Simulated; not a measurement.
# TeRu: what a guessed cell relaxes into, part 3 of 3

The task: take a trial cell of TeRu to zero force and stress.

DFT PBE, scalar-relativistic, plane waves, PAW. Earlier steps stand in the parts before.

## 6. Relaxation on the finer mesh

The end of the coarse run is made exact in the group found at a tolerance of 0.06 Å and reduced to its primitive cell.

File input.yaml:

```yaml
crystal:
  lattice:
    - [3.3170758072, 0.0, 0.0]
    - [0.0, 3.3170758072, 0.0]
    - [0.0, 0.0, 3.3170758072]
  atoms:
    - { symbol: Te, position: [0.0, 0.0, 0.0] }
    - { symbol: Ru, position: [0.5, 0.5, 0.5], spin: 0.84 }
basis:
  ecutwfc: 420
kpoints:
  mp_grid: { grid: [16, 16, 16] }
hamiltonian:
  xc: pbe
scf:
  occupations: { method: gaussian, width: 0.1 }
output:
  forces: true
  stress: true
  eigenvalues: true
  populations: true
magnetization:
  spin_polarized: true
relax:
  adjacent_minimum: "off"
  f_tol: 0.01
  max_steps: 80
  cell: { stress_tol: 0.05 }
```

Command:

```sh
dft run input.yaml --threads 1 --pin off --max-ram 2560MiB --backend cpu --events-out ev --progress --plain --runs-dir out
```

What it wrote:

```text
Warning: RAYON_NUM_THREADS=1 ignored (pool sized by the plan → 1); use --threads N
Engine: dft, aarch64-unknown-linux-gnu
Pseudopotentials: kind: paw
Pseudopotential: Te, paw, valence charge 16, recommended cutoff 420 eV (normal), Te.paw
Pseudopotential: Ru, paw, valence charge 16, recommended cutoff 420 eV (normal), Ru.paw
Functional definition: PBE
  parameter kappa = 0.804
  parameter beta = 0.06672455060314922
  exchange = pbe_x(kappa = kappa, mu = beta*pi^2/3)
  correlation = pbe_c(beta = beta)
Crystal: 2 atoms, lattice volume = 36.498 Å³
Basis set: ecut = 420 eV, 739 PW (Γ), exchange–correlation on 48×48×48 points (8 copies of the dense FFT grid, shifted against one another)
Bands: 21, of which v1, the nominal top of the filled ones, is band 16 counted from 1 (15 counted from 0)
Symmetry: 48 space group operations
Space group: Pm-3m (ITA 221), of the structure as read, at distance tolerance 3.3e-5 Å
Magnetic group: BNS 221.92 (UNI 1594), of the structure as read, at distance tolerance 3.3e-5 Å
k-points: 165 of 4096
Non-local potential: Te, projectors of the file, l = 0: 2, l = 1: 2, l = 2: 2, l = 3: 2
Non-local potential: Ru, projectors of the file, l = 0: 3, l = 1: 2, l = 2: 2, l = 3: 1
PAW form: soft (Blöchl's): semilocal exchange-correlation on the pseudo side does not see the compensation charge
PAW one-centre angular grid: Te, 590 points (default); XC on 64 Gauss nodes
PAW one-centre angular grid: Ru, 590 points (default); XC on 64 Gauss nodes
Initial density: superposition of atomic densities (chi_scale 0.1, normalization cell)
Starting moments: Σ|m| = 0.84 μB on 1 of 2 sites
Initial wavefunctions: pseudopotential atomic-orbital guess
Functional: x = pbe(κ = 0.804, μ = 0.2195149727645171), c = pbe(β = 0.06672455060314922)
iter 1 solved again at ethr=2.26e-3 eV; its pass at ethr=3.10e-3 eV (dr2=7.24e-1 eV) is discarded
SCF iter   1: F=—  HF=-12858.223097 eV  |F-HF|=—  |Δ(HF+E_count)|=         —  Δρ=2.38e-2 (↑2.22e-2 ↓2.38e-2)  dr2=7.27e-1  dr2_m=2.14e-2  M=0.728 μB ∫|m|=0.747 μB  β_m=0.30  ethr=2.26e-3  ⟨swp⟩=1.0  Hψ=40528  notcnv=0
Mixer restart at iter 1: flushing history
preconditioner: auto → none  [metal: Δε(μ)=0.004 eV  Ē_g=8.959 eV  σ=0.100 eV  W_gap=0.02  n_scr=6 (ndim 8)  ℏωp=23.0 eV  f_vac=0.000  D(μ)=2.33/eV (n_scr^D=26)  sad-step TF]
SCF iter   2: F=—  HF=-12857.944307 eV  |F-HF|=—  |Δ(HF+E_count)|=   2.79e-1  Δρ=1.58e-2 (↑1.40e-2 ↓1.58e-2)  dr2=2.74e-1  dr2_m=1.35e-2  M=0.727 μB ∫|m|=0.749 μB  β_m=0.53  ethr=2.26e-3  ⟨swp⟩=2.0  Hψ=8280  notcnv=0
SCF iter   3: F=—  HF=-12857.847336 eV  |F-HF|=—  |Δ(HF+E_count)|=         —  Δρ=4.11e-3 (↑3.87e-3 ↓4.11e-3)  dr2=1.54e-2  dr2_m=2.00e-3  M=0.710 μB ∫|m|=0.739 μB  β_m=0.53  ethr=8.56e-4  ⟨swp⟩=2.2  Hψ=11712  notcnv=0  defer=49
Mixer restart at iter 3: flushing history
SCF iter   4: F=—  HF=-12857.848290 eV  |F-HF|=—  |Δ(HF+E_count)|=   9.53e-4  Δρ=3.87e-3 (↑3.87e-3 ↓3.02e-3)  dr2=1.88e-2  dr2_m=9.36e-4  M=0.721 μB ∫|m|=0.750 μB  β_m=0.53  ethr=4.82e-5  ⟨swp⟩=2.4  Hψ=14492  notcnv=0  defer=106
SCF iter   5: F=—  HF=-12857.848773 eV  |F-HF|=—  |Δ(HF+E_count)|=   4.83e-4  Δρ=1.54e-3 (↑1.33e-3 ↓1.54e-3)  dr2=4.46e-4  dr2_m=5.37e-4  M=0.721 μB ∫|m|=0.750 μB  β_m=0.65  ethr=4.82e-5  ⟨swp⟩=2.0  Hψ=9470  notcnv=0  defer=50
SCF iter   6: F=—  HF=-12857.850264 eV  |F-HF|=—  |Δ(HF+E_count)|=   1.49e-3  Δρ=5.65e-4 (↑5.65e-4 ↓4.30e-4)  dr2=5.30e-5  dr2_m=7.64e-5  M=0.728 μB ∫|m|=0.759 μB  β_m=0.83  ethr=1.39e-6  ⟨swp⟩=2.0  Hψ=13063  notcnv=0  defer=55
SCF iter   7: F=—  HF=-12857.850346 eV  |F-HF|=—  |Δ(HF+E_count)|=   8.15e-5  Δρ=1.17e-4 (↑5.28e-5 ↓1.17e-4)  dr2=6.89e-6  dr2_m=1.42e-6  M=0.732 μB ∫|m|=0.764 μB  β_m=0.80  ethr=1.66e-7  ⟨swp⟩=2.0  Hψ=12183  notcnv=0  defer=57
SCF iter   8: F=—  HF=-12857.850344 eV  |F-HF|=—  |Δ(HF+E_count)|=   1.46e-6  Δρ=4.48e-5 (↑1.59e-5 ↓4.48e-5)  dr2=2.10e-6  dr2_m=1.44e-7  M=0.733 μB ∫|m|=0.765 μB  β_m=0.81  ethr=2.15e-8  ⟨swp⟩=2.4  Hψ=12003  notcnv=0  defer=57
SCF iter   9: F=—  HF=-12857.850344 eV  |F-HF|=—  |Δ(HF+E_count)|=   1.29e-7  Δρ=1.52e-5 (↑5.66e-6 ↓1.52e-5)  dr2=1.60e-7  dr2_m=1.63e-8  M=0.734 μB ∫|m|=0.765 μB  β_m=0.83  ethr=6.56e-9  ⟨swp⟩=2.1  Hψ=9049  notcnv=0  defer=57
SCF iter  10: F=—  HF=-12857.850344 eV  |F-HF|=—  |Δ(HF+E_count)|=   2.31e-8  Δρ=3.17e-6 (↑3.17e-6 ↓1.23e-6)  dr2=7.42e-9  dr2_m=8.05e-10  M=0.734 μB ∫|m|=0.766 μB  β_m=0.91  ethr=5.01e-10  ⟨swp⟩=2.1  Hψ=10841  notcnv=0  defer=57
SCF iter  11: F=-12857.850344 eV  HF=-12857.850344 eV  |F-HF|=1.67e-9  |Δ(HF+E_count)|=  3.09e-11  Δρ=9.79e-7 (↑9.79e-7 ↓7.60e-7)  dr2=1.87e-9  dr2_m=1.26e-11  M=0.734 μB ∫|m|=0.766 μB  ethr=2.32e-11  ⟨swp⟩=3.5  Hψ=22308  notcnv=0
SCF 1 converged in 11 iterations: F = -12857.850344 eV  dr2 = 1.87e-9
relax step   1: F+E_penalty+E_count = -12857.85034430 eV  Δ(F+E_penalty+E_count) = +0.000e0 eV  max|allowed force component| = 2.485e-29 eV/Å  Δτ_max = 0.0000 Å  P = +0.926 GPa  Ω = 36.498 Å³  (11 SCF iters, dr2 threshold 1.00e-7 eV, accepted)
Crystal: 2 atoms, lattice volume = 37.231 Å³
Initial density: handed on by an earlier stage of this run
Starting moments: Σ|m| = 0.84 μB on 1 of 2 sites; this step starts from the density that it was given
Initial wavefunctions: those handed on with the density
iter 1 solved again at ethr=4.57e-6 eV; its pass at ethr=3.10e-3 eV (dr2=1.46e-3 eV) is discarded
SCF iter   1: F=—  HF=-12857.847861 eV  |F-HF|=—  |Δ(HF+E_count)|=         —  Δρ=1.63e-3 (↑1.63e-3 ↓5.14e-4)  dr2=1.40e-3  dr2_m=2.68e-4  M=0.755 μB ∫|m|=0.788 μB  β_m=0.65  ethr=4.57e-6  ⟨swp⟩=2.0  Hψ=40700  notcnv=0
preconditioner: auto → none  [metal: Δε(μ)=0.003 eV  Ē_g=8.827 eV  σ=0.100 eV  W_gap=0.02  n_scr=6 (ndim 8)  ℏωp=22.8 eV  f_vac=0.000  D(μ)=2.17/eV (n_scr^D=18)]
SCF iter   2: F=—  HF=-12857.847303 eV  |F-HF|=—  |Δ(HF+E_count)|=   5.59e-4  Δρ=1.15e-3 (↑6.89e-4 ↓1.15e-3)  dr2=1.64e-3  dr2_m=2.92e-5  M=0.755 μB ∫|m|=0.788 μB  β_m=0.33  ethr=4.38e-6  ⟨swp⟩=2.1  Hψ=12229  notcnv=0
SCF iter   3: F=—  HF=-12857.847258 eV  |F-HF|=—  |Δ(HF+E_count)|=   4.43e-5  Δρ=5.34e-4 (↑4.04e-4 ↓5.34e-4)  dr2=3.74e-5  dr2_m=6.58e-5  M=0.757 μB ∫|m|=0.789 μB  β_m=0.67  ethr=4.38e-6  ⟨swp⟩=2.1  Hψ=8843  notcnv=0
SCF iter   4: F=—  HF=-12857.847769 eV  |F-HF|=—  |Δ(HF+E_count)|=   5.11e-4  Δρ=1.63e-4 (↑4.25e-5 ↓1.63e-4)  dr2=2.26e-5  dr2_m=1.84e-6  M=0.761 μB ∫|m|=0.794 μB  β_m=0.83  ethr=1.17e-7  ⟨swp⟩=2.2  Hψ=12173  notcnv=0
SCF iter   5: F=—  HF=-12857.847834 eV  |F-HF|=—  |Δ(HF+E_count)|=   6.50e-5  Δρ=2.10e-5 (↑1.23e-5 ↓2.10e-5)  dr2=2.14e-7  dr2_m=4.51e-8  M=0.762 μB ∫|m|=0.796 μB  β_m=0.85  ethr=7.05e-8  ⟨swp⟩=2.0  Hψ=11931  notcnv=0
SCF iter   6: F=—  HF=-12857.847837 eV  |F-HF|=—  |Δ(HF+E_count)|=   2.44e-6  Δρ=6.74e-6 (↑5.23e-6 ↓6.74e-6)  dr2=8.83e-8  dr2_m=1.12e-9  M=0.762 μB ∫|m|=0.796 μB  β_m=0.89  ethr=6.69e-10  ⟨swp⟩=2.6  Hψ=12654  notcnv=0
SCF iter   7: F=-12857.847837 eV  HF=-12857.847837 eV  |F-HF|=6.30e-8  |Δ(HF+E_count)|=   1.69e-7  Δρ=5.29e-6 (↑5.16e-6 ↓5.29e-6)  dr2=7.08e-8  dr2_m=8.50e-11  M=0.763 μB ∫|m|=0.796 μB  ethr=2.76e-10  ⟨swp⟩=2.4  Hψ=26662  notcnv=0
SCF 2 converged in 7 iterations: F = -12857.847837 eV  dr2 = 7.08e-8
relax step   2: F+E_penalty+E_count = -12857.84783664 eV  Δ(F+E_penalty+E_count) = +2.508e-3 eV  max|allowed force component| = 1.551e-29 eV/Å  Δτ_max = 0.0000 Å  P = -1.860 GPa  Ω = 37.231 Å³  energy of the carried Pulay correction = -2.471e-4 eV  (7 SCF iters, dr2 threshold 2.00e-7 eV, rejected (line search))
Crystal: 2 atoms, lattice volume = 36.738 Å³
iter 1 solved again at ethr=2.06e-6 eV; its pass at ethr=3.10e-3 eV (dr2=6.61e-4 eV) is discarded
SCF iter   1: F=—  HF=-12857.850957 eV  |F-HF|=—  |Δ(HF+E_count)|=         —  Δρ=1.09e-3 (↑1.09e-3 ↓3.38e-4)  dr2=6.11e-4  dr2_m=1.18e-4  M=0.748 μB ∫|m|=0.781 μB  β_m=0.65  ethr=2.06e-6  ⟨swp⟩=2.0  Hψ=38624  notcnv=0
preconditioner: auto → none  [metal: Δε(μ)=0.005 eV  Ē_g=8.911 eV  σ=0.100 eV  W_gap=0.03  n_scr=6 (ndim 8)  ℏωp=22.9 eV  f_vac=0.000  D(μ)=2.17/eV (n_scr^D=18)]
SCF iter   2: F=—  HF=-12857.850712 eV  |F-HF|=—  |Δ(HF+E_count)|=   2.45e-4  Δρ=7.51e-4 (↑4.61e-4 ↓7.51e-4)  dr2=7.08e-4  dr2_m=1.14e-5  M=0.748 μB ∫|m|=0.781 μB  β_m=0.33  ethr=1.91e-6  ⟨swp⟩=2.1  Hψ=12201  notcnv=0
SCF iter   3: F=—  HF=-12857.850688 eV  |F-HF|=—  |Δ(HF+E_count)|=   2.41e-5  Δρ=3.46e-4 (↑2.63e-4 ↓3.46e-4)  dr2=1.57e-5  dr2_m=2.72e-5  M=0.747 μB ∫|m|=0.780 μB  β_m=0.67  ethr=1.91e-6  ⟨swp⟩=2.1  Hψ=8797  notcnv=0
SCF iter   4: F=—  HF=-12857.850904 eV  |F-HF|=—  |Δ(HF+E_count)|=   2.16e-4  Δρ=1.11e-4 (↑2.85e-5 ↓1.11e-4)  dr2=1.07e-5  dr2_m=8.06e-7  M=0.745 μB ∫|m|=0.778 μB  β_m=0.83  ethr=4.92e-8  ⟨swp⟩=2.1  Hψ=12145  notcnv=0
SCF iter   5: F=—  HF=-12857.850935 eV  |F-HF|=—  |Δ(HF+E_count)|=   3.15e-5  Δρ=1.16e-5 (↑9.36e-6 ↓1.16e-5)  dr2=4.19e-8  dr2_m=1.40e-8  M=0.744 μB ∫|m|=0.776 μB  β_m=0.86  ethr=3.35e-8  ⟨swp⟩=2.0  Hψ=12024  notcnv=0
SCF iter   6: F=—  HF=-12857.850936 eV  |F-HF|=—  |Δ(HF+E_count)|=   6.60e-7  Δρ=3.81e-6 (↑2.56e-6 ↓3.81e-6)  dr2=2.20e-8  dr2_m=7.50e-10  M=0.744 μB ∫|m|=0.776 μB  β_m=0.90  ethr=1.31e-10  ⟨swp⟩=2.8  Hψ=12842  notcnv=0
SCF iter   7: F=—  HF=-12857.850936 eV  |F-HF|=—  |Δ(HF+E_count)|=   3.48e-8  Δρ=7.75e-7 (↑5.05e-7 ↓7.75e-7)  dr2=3.53e-10  dr2_m=6.80e-11  M=0.744 μB ∫|m|=0.776 μB  β_m=0.85  ethr=6.86e-11  ⟨swp⟩=2.1  Hψ=11744  notcnv=0
SCF iter   8: F=—  HF=-12857.850936 eV  |F-HF|=—  |Δ(HF+E_count)|=  5.17e-10  Δρ=2.38e-7 (↑2.38e-7 ↓2.01e-7)  dr2=2.02e-11  dr2_m=1.14e-11  M=0.744 μB ∫|m|=0.776 μB  β_m=0.89  ethr=1.10e-12  ⟨swp⟩=2.2  Hψ=12360  notcnv=0
SCF iter   9: F=—  HF=-12857.850936 eV  |F-HF|=—  |Δ(HF+E_count)|=  2.18e-11  Δρ=8.55e-8 (↑5.56e-8 ↓8.55e-8)  dr2=1.18e-11  dr2_m=2.82e-13  M=0.744 μB ∫|m|=0.776 μB  β_m=0.90  ethr=1.00e-12  ⟨swp⟩=1.2  Hψ=6993  notcnv=0
SCF iter  10: F=-12857.850936 eV  HF=-12857.850936 eV  |F-HF|=5.46e-12  |Δ(HF+E_count)|=  2.18e-11  Δρ=7.03e-8 (↑7.02e-8 ↓7.03e-8)  dr2=1.34e-11  dr2_m=6.85e-15  M=0.744 μB ∫|m|=0.776 μB  ethr=1.00e-12  ⟨swp⟩=4.6  Hψ=28244  notcnv=0
SCF 3 converged in 10 iterations: F = -12857.850936 eV  dr2 = 1.34e-11
relax step   3: F+E_penalty+E_count = -12857.85093603 eV  Δ(F+E_penalty+E_count) = -5.917e-4 eV  max|allowed force component| = 2.656e-29 eV/Å  Δτ_max = 0.0000 Å  P = -0.023 GPa  Ω = 36.738 Å³  energy of the carried Pulay correction = -8.158e-5 eV  (10 SCF iters, accepted)
Initial wavefunctions: pseudopotential atomic-orbital guess (no wavefunctions were taken with the density)
iter 1 solved again at ethr=6.48e-9 eV; its pass at ethr=3.10e-3 eV (dr2=2.07e-6 eV) is discarded
SCF iter   1: F=—  HF=-12857.850995 eV  |F-HF|=—  |Δ(HF+E_count)|=         —  Δρ=6.55e-5 (↑6.39e-5 ↓6.55e-5)  dr2=1.46e-7  dr2_m=5.93e-9  M=0.744 μB ∫|m|=0.776 μB  β_m=0.65  ethr=6.48e-9  ⟨swp⟩=3.8  Hψ=54184  notcnv=0
preconditioner: auto → none  [metal: Δε(μ)=0.005 eV  Ē_g=8.914 eV  σ=0.100 eV  W_gap=0.03  n_scr=6 (ndim 8)  ℏωp=22.9 eV  f_vac=0.000  D(μ)=2.18/eV (n_scr^D=26)]
SCF iter   2: F=—  HF=-12857.851010 eV  |F-HF|=—  |Δ(HF+E_count)|=   1.55e-5  Δρ=2.30e-5 (↑2.26e-5 ↓2.30e-5)  dr2=3.29e-8  dr2_m=9.45e-10  M=0.744 μB ∫|m|=0.776 μB  β_m=0.56  ethr=4.56e-10  ⟨swp⟩=2.1  Hψ=8820  notcnv=0
SCF iter   3: F=—  HF=-12857.851012 eV  |F-HF|=—  |Δ(HF+E_count)|=   1.74e-6  Δρ=1.02e-5 (↑9.93e-6 ↓1.02e-5)  dr2=6.67e-9  dr2_m=1.67e-10  M=0.744 μB ∫|m|=0.776 μB  β_m=0.56  ethr=1.03e-10  ⟨swp⟩=2.2  Hψ=11394  notcnv=0
SCF iter   4: F=—  HF=-12857.851012 eV  |F-HF|=—  |Δ(HF+E_count)|=   4.14e-7  Δρ=4.44e-7 (↑4.44e-7 ↓3.92e-7)  dr2=2.02e-10  dr2_m=7.32e-12  M=0.744 μB ∫|m|=0.776 μB  β_m=0.60  ethr=2.09e-11  ⟨swp⟩=2.1  Hψ=10187  notcnv=0
SCF iter   5: F=—  HF=-12857.851013 eV  |F-HF|=—  |Δ(HF+E_count)|=   2.48e-7  Δρ=1.88e-7 (↑1.88e-7 ↓1.79e-7)  dr2=7.41e-11  dr2_m=9.57e-13  M=0.744 μB ∫|m|=0.776 μB  β_m=0.80  ethr=1.00e-12  ⟨swp⟩=2.0  Hψ=10134  notcnv=0
SCF iter   6: F=—  HF=-12857.851013 eV  |F-HF|=—  |Δ(HF+E_count)|=  2.73e-10  Δρ=7.39e-8 (↑6.77e-8 ↓7.39e-8)  dr2=1.12e-11  dr2_m=2.56e-14  M=0.744 μB ∫|m|=0.776 μB  β_m=0.88  ethr=1.00e-12  ⟨swp⟩=2.0  Hψ=8461  notcnv=0
SCF iter   7: F=—  HF=-12857.851013 eV  |F-HF|=—  |Δ(HF+E_count)|=  4.00e-11  Δρ=4.06e-8 (↑2.38e-8 ↓4.06e-8)  dr2=2.71e-12  dr2_m=2.60e-14  M=0.744 μB ∫|m|=0.776 μB  β_m=0.94  ethr=1.00e-12  ⟨swp⟩=1.0  Hψ=6930  notcnv=0
SCF iter   8: F=-12857.851013 eV  HF=-12857.851013 eV  |F-HF|=1.82e-12  |Δ(HF+E_count)|=  5.46e-12  Δρ=1.92e-8 (↑1.92e-8 ↓1.44e-8)  dr2=7.45e-13  dr2_m=4.04e-15  M=0.744 μB ∫|m|=0.776 μB  ethr=1.00e-12  ⟨swp⟩=4.0  Hψ=27826  notcnv=0
SCF 4 converged in 8 iterations: F = -12857.851013 eV  dr2 = 7.45e-13
relax step   4: F+E_penalty+E_count = -12857.85101271 eV  Δ(F+E_penalty+E_count) = -7.669e-5 eV  max|allowed force component| = 4.207e-29 eV/Å  Δτ_max = 0.0000 Å  P = -0.026 GPa  Ω = 36.738 Å³  stress off target by 2.56e-2 GPa  SCF on the basis re-selected at this cell (its energy is not comparable with the rows above)  (8 SCF iters)
basis re-selected at this cell: Δ(F+E_penalty+E_count) = -7.669e-5 eV, ΔP = -0.002 GPa vs the last step (what re-selecting the basis moved, of the pressure what is left beyond the Pulay correction that the steps carried, after the strain that the cell walked since its last selection, with what the two solves' SCF thresholds leave and, on support functions, any second-order correction that the steps lacked; it is no measure of the basis error at this ecutwfc). This SCF's stress stands 2.56e-2 GPa from its target on what of the cell is left free (relax.cell.stress_tol is 5.00e-2 GPa) and its largest allowed force component is 4.21e-29 eV/Å (relax.f_tol is 1.00e-2 eV/Å): within both
SCF converged after 8 iterations
Magnetization: 0.7437 μB (16.3718 up, 15.6282 down)
Absolute magnetization: 0.7749 μB (∫|ρ↑−ρ↓|, with the PAW one-centre terms)
Spin contamination: 0.0101 ħ² per cell (⟨S²⟩ above its minimum at these occupations)
Per-site moments (μB) at R_I (Å): [(0.011413309989731616, 1.1875751802999637), (0.7201666465431309, 1.1875751802999637)]
Free energy (F): -12857.851013 eV
Harris-Foulkes:  -12857.851013 eV  (|F-HF|=1.82e-12)
Internal energy: -12857.840121 eV  (E = F + TS)
E sigma→0 (E₀):  -12857.845567 eV
Entropy (-TS):   -0.010892 eV (-5.446 meV/atom)
Fermi energy:    18.376700 eV
--- Per-component energies (eV) ---
  E_band       = -251.858589
  E_kinetic    = 699.191351
  E_local      = -2196.302878  (includes V_loc(G=0)·N_el)
  E_nonlocal   = 36.772328
  E_hartree    = 1078.514769
  E_xc         = -315.376639
  E_vxc        = -344.124747  (∫ρ·V_xc dr)
  E_paw        = -8125.159080  (= ΣΔE_a)
  E_vpaw       = -604.423802  (= ΣTr[D̂ρ^β])
  E_aug_tail   = -0.000405  (compensation charges beyond the density's cutoff)
  E_ewald      = -4035.479568
  E_smearing   = -0.010892  (= −TS)
  E_closure    = -0.000000  (closes the sum)
  Σ components = -12857.851013   (vs F -12857.851013, Δ=0.00e0)
--- Forces (eV/Å), atoms counted from 1 ---
  atom   1  Te    -0.00000000     0.00000000     0.00000000
  atom   2  Ru    -0.00000000    -0.00000000    -0.00000000
  max |Σ_I F_I| component: 8.41e-29 eV/Å
--- Stress (GPa, compression-positive) ---
       -0.025598      -0.000000       0.000000
        0.000000      -0.025598      -0.000000
        0.000000      -0.000000      -0.025598
  P = ⅓ Tr σ = -0.0256 GPa (-0.256 kbar)
--- Band table (eV; the first three rows and the last of 330) ---
  k-point 0 ↑: bands = ["-54.2230", "-24.2592", "-24.2592", "-24.2592", "-19.5634", "-19.5634", "-19.5166", "-19.5166", "-19.5166", "3.6496", "14.7000", "14.7000", "17.2419", "17.2419", "17.2419", "17.4863", "17.4863", "17.4863", "22.0614", "25.9282", "25.9282"]
  k-point 1 ↑: bands = ["-54.2228", "-24.2617", "-24.2591", "-24.2591", "-19.5634", "-19.5619", "-19.5168", "-19.5168", "-19.5166", "3.6980", "14.6066", "14.7161", "16.8219", "16.8219", "17.2445", "17.2738", "17.9557", "17.9557", "22.3419", "25.8324", "26.1182"]
  k-point 2 ↑: bands = ["-54.2225", "-24.2689", "-24.2587", "-24.2587", "-19.5632", "-19.5575", "-19.5174", "-19.5174", "-19.5164", "3.8412", "14.2454", "14.7624", "16.3538", "16.3538", "16.9414", "17.2517", "18.5723", "18.5723", "22.9035", "25.5687", "26.7385"]
  k-point 164 ↓: bands = ["-53.6863", "-23.7602", "-23.7602", "-23.7602", "-19.5230", "-19.5230", "-19.5230", "-19.4962", "-19.4962", "8.5045", "11.8482", "11.8482", "11.8482", "18.8692", "18.8692", "20.1819", "20.1819", "20.1819", "21.2221", "21.2221", "21.2221"]
--- Relaxed structure (3 steps of the walk, 2 accepted, 1 SCFs on fresh bases) ---
  F+E_penalty+E_count = -12857.85101271 eV   max|allowed force component| = 4.207e-29 eV/Å   (the final SCF, on the basis selected at the relaxed cell)
  cell:  # Å, volume = 36.7383 Å³
    - [3.324348363777467, 3.209883240645393e-35, -6.419766481290786e-35]
    - [3.209883240645393e-35, 3.324348363777467, 0.0]
    - [6.419766481290786e-35, 0.0, 3.324348363777467]
  atoms:
    - { symbol: Te, position: [-3.5204161380212687e-47, 2.200260086263293e-48, 3.3003901293949396e-48] }
    - { symbol: Ru, position: [0.49999999999999994, 0.49999999999999994, 0.49999999999999994] }
--- Löwdin populations: 2 sites ---
  site symbol       q [e]    m [muB]
     0     Te     15.6325     0.0338
     1     Ru     16.1514     0.7272
  spilling = 0.006753 (of n_electrons = 32.000000)
```

Wall time 69 s (1 thread of Arm Neoverse V1, shared host); peak memory 0.48 GiB.

The steps of the relaxation:

```csv
step,energy from step 1 (eV/cell),largest force component (eV/Å),pressure (GPa),volume (Å³)
1,0.0000,0.0000,0.93,36.50
2,0.0025,0.0000,-1.86,37.23
3,-0.0006,0.0000,-0.02,36.74
4,-0.0007,0.0000,-0.03,36.74
```

Step 1 is the start. Step 4 repeats the geometry before it on a plane-wave basis chosen anew for that cell, so its energy need not be comparable with the rows above. Step 2 was tried and not accepted.

|  | before | after | change |
| --- | --- | --- | --- |
| a (Å) | 3.317 | 3.324 | +0.2 % |
| b (Å) | 3.317 | 3.324 | +0.2 % |
| c (Å) | 3.317 | 3.324 | +0.2 % |
| volume (Å³/atom) | 18.25 | 18.37 | +0.7 % |
| shortest distance (Å) | 2.873 | 2.879 | +0.2 % |
| space group (0.01 Å) | Pm-3m | Pm-3m | same |

The run keeps the 48 symmetry operations of the start, so it could not have lowered the symmetry.

Site by site:

| atom | moment in the atom's sphere (μB) | Löwdin electrons |
| --- | --- | --- |
| Te1 | 0.01 | 15.63 |
| Ru2 | 0.72 | 16.15 |

The Löwdin counts miss 0.22 of the 32 electrons, which the atomic orbitals do not span, so they are no charges.

## 7. Results

What follows sums up all 3 parts. Changes of volume or cell count from the first structure of part 1.

```
                              quantity                                                                      value
symmetry at the end (tolerance 0.05 Å)                                                space group Pm-3m (No. 221)
                     conventional cell  a = 3.324 Å, b = 3.324 Å, c = 3.324 Å, α = 90.00°, β = 90.00°, γ = 90.00°
                                volume                                                              18.37 Å³/atom
              energy over the elements                                                              +0.40 eV/atom
                       gap on the mesh                                                               none (metal)
                          total moment                                                               0.74 μB/cell
```

What this shows: The symmetry goes from space group P4/mmm (No. 123) to space group Pm-3m (No. 221), and the volume per atom shrinks by 10.6 % from the first guess. The formation energy is positive, so the separate elements lie lower. No finished test with a distortion of lower symmetry is shown, so the end may be a saddle point. The runs treat Te without spin-orbit coupling. Other magnetic orders were not searched.
